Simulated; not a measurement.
# PH2Br: one candidate of a structure search, part 2 of 4

The task: take a trial cell of PH2Br to zero force and stress.

DFT PBE+D3(BJ), scalar-relativistic, plane waves, PAW. Earlier steps stand in the parts before.

### Step 4. Another rough relaxation

The end of the coarse run is made exact in the group found at a tolerance of 0.06 Å and reduced to its primitive cell.

input.yaml

```yaml
crystal:
  lattice:
    - [4.6927343732, 0.0, 0.0]
    - [-2.3463671866, 4.0640271804, 0.0]
    - [0.0, 0.0, 5.9139081095]
  atoms:
    - { symbol: H, position: [0.3333333333, 0.6666666667, 0.3141013829] }
    - { symbol: H, position: [0.6666666667, 0.3333333333, 0.8141013829] }
    - { symbol: H, position: [0.3333333333, 0.6666666667, 0.1858986171] }
    - { symbol: H, position: [0.6666666667, 0.3333333333, 0.6858986171] }
    - { symbol: P, position: [0.0, 0.0, 0.25] }
    - { symbol: P, position: [0.0, 0.0, 0.75] }
    - { symbol: Br, position: [0.3333333333, 0.6666666667, 0.75] }
    - { symbol: Br, position: [0.6666666667, 0.3333333333, 0.25] }
basis:
  ecutwfc: 420
kpoints:
  mp_grid: { grid: [6, 6, 4] }
hamiltonian:
  xc: pbe
  dispersion: d3bj
scf:
  occupations: { method: gaussian, width: 0.1 }
  lower_state_search: "off"
output:
  forces: true
  stress: true
  eigenvalues: true
relax:
  adjacent_minimum: "off"
  f_tol: 0.04
  max_steps: 70
  cell: { stress_tol: 0.4 }
```

Started as:

```
$ dft run input.yaml --threads 1 --pin off --max-ram 2560MiB --backend cpu --events-out ev --progress --plain --runs-dir out
```

Standard output:

```text
Warning: RAYON_NUM_THREADS=1 ignored (pool sized by the plan → 1); use --threads N
Engine: dft, aarch64-unknown-linux-gnu
Pseudopotentials: kind: paw
Pseudopotential: H, paw, valence charge 1, recommended cutoff 420 eV (normal), H.paw
Pseudopotential: P, paw, valence charge 5, recommended cutoff 420 eV (normal), P.paw
Pseudopotential: Br, paw, valence charge 7, recommended cutoff 420 eV (normal), Br.paw
Functional definition: PBE
  parameter kappa = 0.804
  parameter beta = 0.06672455060314922
  exchange = pbe_x(kappa = kappa, mu = beta*pi^2/3)
  correlation = pbe_c(beta = beta)
Crystal: 8 atoms, lattice volume = 112.787 Å³
Basis set: ecut = 420 eV, 2197 PW (Γ), exchange–correlation on 64×64×80 points (8 copies of the dense FFT grid, shifted against one another)
Bands: 22, of which v1, the nominal top of the filled ones, is band 14 counted from 1 (13 counted from 0)
Symmetry: 24 space group operations
Space group: P63/mmc (ITA 194), of the structure as read, at distance tolerance 4.8e-5 Å
k-points: 21 of 144
Non-local potential: H, projectors of the file, l = 0: 2, l = 1: 1
Non-local potential: P, projectors of the file, l = 0: 2, l = 1: 2, l = 2: 2
Non-local potential: Br, projectors of the file, l = 0: 2, l = 1: 2, l = 2: 2
PAW form: soft (Blöchl's): semilocal exchange-correlation on the pseudo side does not see the compensation charge
PAW one-centre angular grid: H, 110 points (default); XC on 64 Gauss nodes
PAW one-centre angular grid: P, 110 points (default); XC on 64 Gauss nodes
PAW one-centre angular grid: Br, 110 points (default); XC on 64 Gauss nodes
Initial density: superposition of atomic densities (neutral atoms: chi_scale 0, normalization atom), corrected by the library's trained network
Initial wavefunctions: pseudopotential atomic-orbital guess
Functional: x = pbe(κ = 0.804, μ = 0.2195149727645171), c = pbe(β = 0.06672455060314922)
SCF iter   1: F=—  HF=-7138.417469 eV  |F-HF|=—  |Δ(HF+E_count)|=         —  Δρ=4.88e-3  dr2=6.65e-2  ethr=1.77e-3  ⟨swp⟩=7.8  Hψ=2881  notcnv=0  defer=7
preconditioner: auto → Resta (q_TF=auto, 2.163 Å⁻¹)  ε∞=4.3  [insulator: Δε(μ)=0.106 eV  Ē_g=10.263 eV  σ=0.100 eV  W_gap=0.54  n_scr=22 (ndim 8)  ℏωp=18.5 eV  f_vac=0.000  D(μ)=4.67/eV (n_scr^D=40)  ε∞_Penn≈4.3]
SCF iter   2: F=—  HF=-7138.402636 eV  |F-HF|=—  |Δ(HF+E_count)|=   1.48e-2  Δρ=2.89e-3  dr2=2.52e-2  ethr=2.38e-4  ⟨swp⟩=2.0  Hψ=810  notcnv=0  defer=7
SCF iter   3: F=—  HF=-7138.395758 eV  |F-HF|=—  |Δ(HF+E_count)|=   6.88e-3  Δρ=5.62e-4  dr2=2.19e-4  ethr=8.99e-5  ⟨swp⟩=2.2  Hψ=678  notcnv=0  defer=7
SCF iter   4: F=—  HF=-7138.395803 eV  |F-HF|=—  |Δ(HF+E_count)|=   4.44e-5  Δρ=9.42e-5  dr2=2.66e-5  ethr=7.82e-7  ⟨swp⟩=2.0  Hψ=681  notcnv=0  defer=7
SCF iter   5: F=—  HF=-7138.395836 eV  |F-HF|=—  |Δ(HF+E_count)|=   3.36e-5  Δρ=1.85e-5  dr2=3.11e-7  ethr=9.51e-8  ⟨swp⟩=2.0  Hψ=702  notcnv=0  defer=8
SCF iter   6: F=-7138.395837 eV  HF=-7138.395837 eV  |F-HF|=2.17e-9  |Δ(HF+E_count)|=   2.61e-7  Δρ=3.47e-6  dr2=1.33e-8  ethr=3.57e-10  ⟨swp⟩=12.1  Hψ=2948  notcnv=0
SCF 1 converged in 6 iterations: F = -7138.395837 eV  dr2 = 1.33e-8
relax step   1: F+E_penalty+E_count = -7138.39583660 eV  Δ(F+E_penalty+E_count) = +0.000e0 eV  max|allowed force component| = 8.840e-3 eV/Å  Δτ_max = 0.0000 Å  P = +0.048 GPa  Ω = 112.787 Å³  (6 SCF iters, dr2 threshold 1.00e-7 eV, accepted)
Crystal: 8 atoms, lattice volume = 110.821 Å³
Basis set: ecut = 420 eV, 2185 PW (Γ), exchange–correlation on 64×64×80 points (8 copies of the dense FFT grid, shifted against one another)
Initial density: handed on by an earlier stage of this run
Initial wavefunctions: those handed on with the density
iter 1 solved again at ethr=7.08e-5 eV; its pass at ethr=3.10e-3 eV (dr2=1.98e-2 eV) is discarded
SCF iter   1: F=—  HF=-7138.544511 eV  |F-HF|=—  |Δ(HF+E_count)|=         —  Δρ=4.07e-3  dr2=1.97e-2  ethr=7.08e-5  ⟨swp⟩=2.5  Hψ=3283  notcnv=0
preconditioner: auto → Kerker (q_TF=auto, 2.169 Å⁻¹)  [metal: Δε(μ)=0.073 eV  Ē_g=10.350 eV  σ=0.100 eV  W_gap=0.38  n_scr=20 (ndim 8)  ℏωp=18.7 eV  f_vac=0.000  D(μ)=4.10/eV (n_scr^D=22)]
SCF iter   2: F=—  HF=-7138.541163 eV  |F-HF|=—  |Δ(HF+E_count)|=   3.35e-3  Δρ=2.43e-3  dr2=8.80e-3  ethr=7.05e-5  ⟨swp⟩=1.0  Hψ=462  notcnv=0
SCF iter   3: F=—  HF=-7138.538417 eV  |F-HF|=—  |Δ(HF+E_count)|=   2.75e-3  Δρ=5.29e-4  dr2=2.32e-4  ethr=3.14e-5  ⟨swp⟩=2.1  Hψ=691  notcnv=0
SCF iter   4: F=—  HF=-7138.538463 eV  |F-HF|=—  |Δ(HF+E_count)|=   4.61e-5  Δρ=1.08e-4  dr2=1.88e-5  ethr=8.27e-7  ⟨swp⟩=2.3  Hψ=764  notcnv=0
iter 5 did not close the SCF: its close was put off for the readings that it lacked (scf_convergence_deferred on its scf_iter line)
SCF iter   5: F=-7138.538459 eV  HF=-7138.538459 eV  |F-HF|=4.53e-7  |Δ(HF+E_count)|=   4.05e-6  Δρ=2.48e-5  dr2=4.62e-7  ethr=6.71e-8  ⟨swp⟩=2.1  Hψ=707  notcnv=0
SCF iter   6: F=-7138.538460 eV  HF=-7138.538460 eV  |F-HF|=9.54e-9  |Δ(HF+E_count)|=   4.99e-7  Δρ=2.94e-6  dr2=1.06e-8  ethr=1.65e-9  ⟨swp⟩=6.1  Hψ=2641  notcnv=0
SCF 2 converged in 6 iterations: F = -7138.538460 eV  dr2 = 1.06e-8
relax step   2: F+E_penalty+E_count = -7138.53845952 eV  Δ(F+E_penalty+E_count) = -1.426e-1 eV  max|allowed force component| = 7.873e-2 eV/Å  Δτ_max = 0.0181 Å  P = -0.112 GPa  Ω = 110.821 Å³  energy of the carried Pulay correction = +1.214e-3 eV  (6 SCF iters, dr2 threshold 8.00e-7 eV, accepted)
Crystal: 8 atoms, lattice volume = 109.203 Å³
Basis set: ecut = 420 eV, 2065 PW (Γ), exchange–correlation on 64×64×80 points (8 copies of the dense FFT grid, shifted against one another)
iter 1 solved again at ethr=1.48e-5 eV; its pass at ethr=3.10e-3 eV (dr2=4.15e-3 eV) is discarded
SCF iter   1: F=—  HF=-7138.548987 eV  |F-HF|=—  |Δ(HF+E_count)|=         —  Δρ=1.87e-3  dr2=4.16e-3  ethr=1.48e-5  ⟨swp⟩=2.3  Hψ=3039  notcnv=0
preconditioner: auto → Kerker (q_TF=auto, 2.175 Å⁻¹)  [metal: Δε(μ)=0.082 eV  Ē_g=10.392 eV  σ=0.100 eV  W_gap=0.42  n_scr=20 (ndim 8)  ℏωp=18.8 eV  f_vac=0.000  D(μ)=4.51/eV (n_scr^D=28)]
SCF iter   2: F=—  HF=-7138.548227 eV  |F-HF|=—  |Δ(HF+E_count)|=   7.60e-4  Δρ=1.13e-3  dr2=1.85e-3  ethr=1.48e-5  ⟨swp⟩=1.0  Hψ=462  notcnv=0
SCF iter   3: F=—  HF=-7138.547679 eV  |F-HF|=—  |Δ(HF+E_count)|=   5.48e-4  Δρ=2.86e-4  dr2=5.36e-5  ethr=6.60e-6  ⟨swp⟩=2.1  Hψ=678  notcnv=0
SCF iter   4: F=—  HF=-7138.547693 eV  |F-HF|=—  |Δ(HF+E_count)|=   1.44e-5  Δρ=7.12e-5  dr2=9.46e-6  ethr=1.91e-7  ⟨swp⟩=2.2  Hψ=735  notcnv=0
iter 5 did not close the SCF: its close was put off for the readings that it lacked (scf_convergence_deferred on its scf_iter line)
SCF iter   5: F=-7138.547691 eV  HF=-7138.547691 eV  |F-HF|=4.54e-8  |Δ(HF+E_count)|=   2.54e-6  Δρ=1.81e-5  dr2=3.67e-7  ethr=3.38e-8  ⟨swp⟩=2.2  Hψ=693  notcnv=0
SCF iter   6: F=-7138.547691 eV  HF=-7138.547691 eV  |F-HF|=3.41e-9  |Δ(HF+E_count)|=   7.29e-8  Δρ=2.07e-6  dr2=3.99e-9  ethr=1.31e-9  ⟨swp⟩=5.2  Hψ=2530  notcnv=0
SCF 3 converged in 6 iterations: F = -7138.547691 eV  dr2 = 3.99e-9
relax step   3: F+E_penalty+E_count = -7138.54769100 eV  Δ(F+E_penalty+E_count) = -9.231e-3 eV  max|allowed force component| = 3.562e-2 eV/Å  Δτ_max = 0.0088 Å  P = +0.204 GPa  Ω = 109.203 Å³  energy of the carried Pulay correction = +2.207e-3 eV  (6 SCF iters, dr2 threshold 8.00e-7 eV, accepted)
Initial wavefunctions: pseudopotential atomic-orbital guess (no wavefunctions were taken with the density)
iter 1 solved again at ethr=1.12e-7 eV; its pass at ethr=3.10e-3 eV (dr2=3.13e-5 eV) is discarded
SCF iter   1: F=—  HF=-7138.546764 eV  |F-HF|=—  |Δ(HF+E_count)|=         —  Δρ=2.17e-4  dr2=3.56e-6  ethr=1.12e-7  ⟨swp⟩=4.8  Hψ=4489  notcnv=0
preconditioner: auto → Kerker (q_TF=auto, 2.175 Å⁻¹)  [metal: Δε(μ)=0.093 eV  Ē_g=10.390 eV  σ=0.100 eV  W_gap=0.47  n_scr=20 (ndim 8)  ℏωp=18.8 eV  f_vac=0.000  D(μ)=4.48/eV (n_scr^D=28)]
SCF iter   2: F=—  HF=-7138.546897 eV  |F-HF|=—  |Δ(HF+E_count)|=   1.33e-4  Δρ=1.14e-4  dr2=9.98e-7  ethr=1.27e-8  ⟨swp⟩=2.4  Hψ=693  notcnv=0
iter 3 did not close the SCF: its close was put off for the readings that it lacked (scf_convergence_deferred on its scf_iter line)
SCF iter   3: F=-7138.546945 eV  HF=-7138.546945 eV  |F-HF|=2.73e-8  |Δ(HF+E_count)|=   4.72e-5  Δρ=2.01e-6  dr2=1.21e-9  ethr=3.57e-9  ⟨swp⟩=2.2  Hψ=746  notcnv=0
iter 4 did not close the SCF: its close was put off for the readings that it lacked (scf_convergence_deferred on its scf_iter line)
SCF iter   4: F=-7138.546945 eV  HF=-7138.546945 eV  |F-HF|=1.39e-9  |Δ(HF+E_count)|=   2.59e-8  Δρ=5.44e-7  dr2=1.77e-10  ethr=4.32e-12  ⟨swp⟩=2.9  Hψ=893  notcnv=0
iter 5 did not close the SCF: its close was put off for the readings that it lacked (scf_convergence_deferred on its scf_iter line)
SCF iter   5: F=-7138.546945 eV  HF=-7138.546945 eV  |F-HF|=1.46e-11  |Δ(HF+E_count)|=   1.41e-9  Δρ=8.93e-8  dr2=1.24e-11  ethr=1.00e-12  ⟨swp⟩=2.2  Hψ=678  notcnv=0
SCF iter   6: F=-7138.546945 eV  HF=-7138.546945 eV  |F-HF|=2.73e-12  |Δ(HF+E_count)|=  1.46e-11  Δρ=1.70e-8  dr2=4.56e-13  ethr=1.00e-12  ⟨swp⟩=3.4  Hψ=1741  notcnv=0
SCF 4 converged in 6 iterations: F = -7138.546945 eV  dr2 = 4.56e-13
relax step   4: F+E_penalty+E_count = -7138.54694473 eV  Δ(F+E_penalty+E_count) = +7.463e-4 eV  max|allowed force component| = 3.132e-2 eV/Å  Δτ_max = 0.0000 Å  P = +0.197 GPa  Ω = 109.203 Å³  stress off target by 2.80e-1 GPa  SCF on the basis re-selected at this cell (its energy is not comparable with the rows above)  (6 SCF iters)
basis re-selected at this cell: Δ(F+E_penalty+E_count) = +7.463e-4 eV, ΔP = -0.008 GPa vs the last step (what re-selecting the basis moved, of the pressure what is left beyond the Pulay correction that the steps carried, after the strain that the cell walked since its last selection, with what the two solves' SCF thresholds leave and, on support functions, any second-order correction that the steps lacked; it is no measure of the basis error at this ecutwfc). This SCF's stress stands 2.80e-1 GPa from its target on what of the cell is left free (relax.cell.stress_tol is 4.00e-1 GPa) and its largest allowed force component is 3.13e-2 eV/Å (relax.f_tol is 4.00e-2 eV/Å): within both
SCF converged after 6 iterations
Free energy (F): -7138.546945 eV
Harris-Foulkes:  -7138.546945 eV  (|F-HF|=2.73e-12)
Internal energy: -7138.524558 eV  (E = F + TS)
E sigma→0 (E₀):  -7138.535752 eV
Entropy (-TS):   -0.022386 eV (-2.798 meV/atom)
Fermi energy:    5.279831 eV
--- Per-component energies (eV) ---
  E_band       = -31.823009
  E_kinetic    = 452.924681
  E_local      = -504.440907  (includes V_loc(G=0)·N_el)
  E_nonlocal   = 215.472056
  E_hartree    = 106.243965
  E_xc         = -681.095278
  E_vxc        = -366.596718  (∫ρ·V_xc dr)
  E_paw        = -5634.694741  (= ΣΔE_a)
  E_vpaw       = -41.664916  (= ΣTr[D̂ρ^β])
  E_aug_tail   = -0.005138  (compensation charges beyond the density's cutoff)
  E_ewald      = -1091.444359
  E_disp       = -1.484839  (pairwise vdW)
  E_smearing   = -0.022386  (= −TS)
  E_closure    = -0.000000  (closes the sum)
  Σ components = -7138.546945   (vs F -7138.546945, Δ=0.00e0)
--- Forces (eV/Å), atoms counted from 1 ---
  atom   1  H      0.00000000     0.00000000     0.03131675
  atom   2  H      0.00000000    -0.00000000     0.03131675
  atom   3  H      0.00000000     0.00000000    -0.03131675
  atom   4  H      0.00000000    -0.00000000    -0.03131675
  atom   5  P      0.00000000     0.00000000    -0.00000000
  atom   6  P     -0.00000000    -0.00000000     0.00000000
  atom   7  Br     0.00000000     0.00000000    -0.00000000
  atom   8  Br     0.00000000    -0.00000000     0.00000000
  max |Σ_I F_I| component: 7.39e-17 eV/Å
--- Stress (GPa, compression-positive) ---
        0.154560       0.000000       0.000000
        0.000000       0.154560       0.000000
        0.000000       0.000000       0.280425
  P = ⅓ Tr σ = 0.1965 GPa (1.965 kbar)
--- Band table (eV; the first three rows and the last of 21) ---
  k-point 0: bands = ["-11.0556", "-10.3081", "-5.0023", "-3.0576", "-0.5524", "-0.4499", "-0.2262", "0.5538", "0.5538", "0.7491", "0.7491", "2.6801", "3.0423", "4.8797", "4.8797", "5.3928", "5.3928", "9.7535", "11.1945", "11.1945", "13.0889", "13.0889"]
  k-point 1: bands = ["-10.9479", "-10.4174", "-4.8348", "-3.6371", "-0.7855", "-0.6972", "0.6170", "0.6170", "0.6228", "0.7582", "0.7582", "3.0756", "3.9802", "4.7863", "4.7863", "5.1022", "5.1022", "7.8210", "12.1527", "12.1527", "12.5551", "13.1879"]
  k-point 2: bands = ["-10.6837", "-10.6837", "-4.3625", "-4.3625", "-1.0429", "-1.0429", "0.7253", "0.7253", "0.7253", "0.7253", "2.5270", "2.5270", "4.7681", "4.7681", "4.7681", "4.7681", "5.6787", "5.6787", "11.6134", "11.6134", "13.8783", "13.8783"]
  k-point 20: bands = ["-10.3968", "-10.3968", "-5.2175", "-5.2175", "-2.6635", "-2.6635", "1.4395", "1.4395", "2.7125", "2.7125", "3.1347", "3.1347", "4.3524", "4.3524", "4.9736", "4.9736", "7.6064", "7.6064", "9.7664", "9.7664", "13.8422", "13.8422"]
--- Relaxed structure (3 steps of the walk, 3 accepted, 1 SCFs on fresh bases) ---
  F+E_penalty+E_count = -7138.54694473 eV   max|allowed force component| = 3.132e-2 eV/Å   (the final SCF, on the basis selected at the relaxed cell)
  cell:  # Å, volume = 109.2027 Å³
    - [4.7831682203382035, 0.0, 0.0]
    - [-2.3915841101691018, 4.142345189387288, 0.0]
    - [0.0, 0.0, 5.511520953695924]
  atoms:
    - { symbol: H, position: [0.33333333333333326, 0.6666666666666665, 0.3186456775220506] }
    - { symbol: H, position: [0.6666666666666665, 0.33333333333333326, 0.8186456775220506] }
    - { symbol: H, position: [0.33333333333333326, 0.6666666666666665, 0.18135432247794944] }
    - { symbol: H, position: [0.6666666666666665, 0.33333333333333326, 0.6813543224779494] }
    - { symbol: P, position: [-6.066191859181402e-33, -1.1906659996290902e-32, 0.25] }
    - { symbol: P, position: [5.652590227446746e-33, 1.1093136958401706e-32, 0.7500000000000001] }
    - { symbol: Br, position: [0.33333333333333326, 0.6666666666666665, 0.7500000000000001] }
    - { symbol: Br, position: [0.6666666666666665, 0.33333333333333326, 0.25] }
```

It took 12 s on 1 thread of Arm Neoverse V2, shared host; peak memory 0.36 GiB.

Step by step:

```
step  energy from step 1 (eV/cell)  largest force component (eV/Å)  pressure (GPa)  volume (Å³)
   1                        0.0000                          0.0088            0.05       112.79
   2                       -0.1426                          0.0787           -0.11       110.82
   3                       -0.1519                          0.0356            0.20       109.20
   4                       -0.1511                          0.0313            0.20       109.20
```

Step 1 is the start. Step 4 repeats the geometry before it on a plane-wave basis chosen anew for that cell, so its energy need not be comparable with the rows above.

|  | before | after | change |
| --- | --- | --- | --- |
| a (Å) | 4.693 | 4.783 | +1.9 % |
| b (Å) | 4.693 | 4.783 | +1.9 % |
| c (Å) | 5.914 | 5.512 | -6.8 % |
| volume (Å³/atom) | 14.10 | 13.65 | -3.2 % |
| shortest distance (Å) | 0.758 | 0.757 | -0.2 % |
| space group (0.01 Å) | P6_3/mmc | P6_3/mmc | same |

The run keeps the 24 symmetry operations of the start, so it could not have lowered the symmetry.

(Part 2 of 4 ends here.)
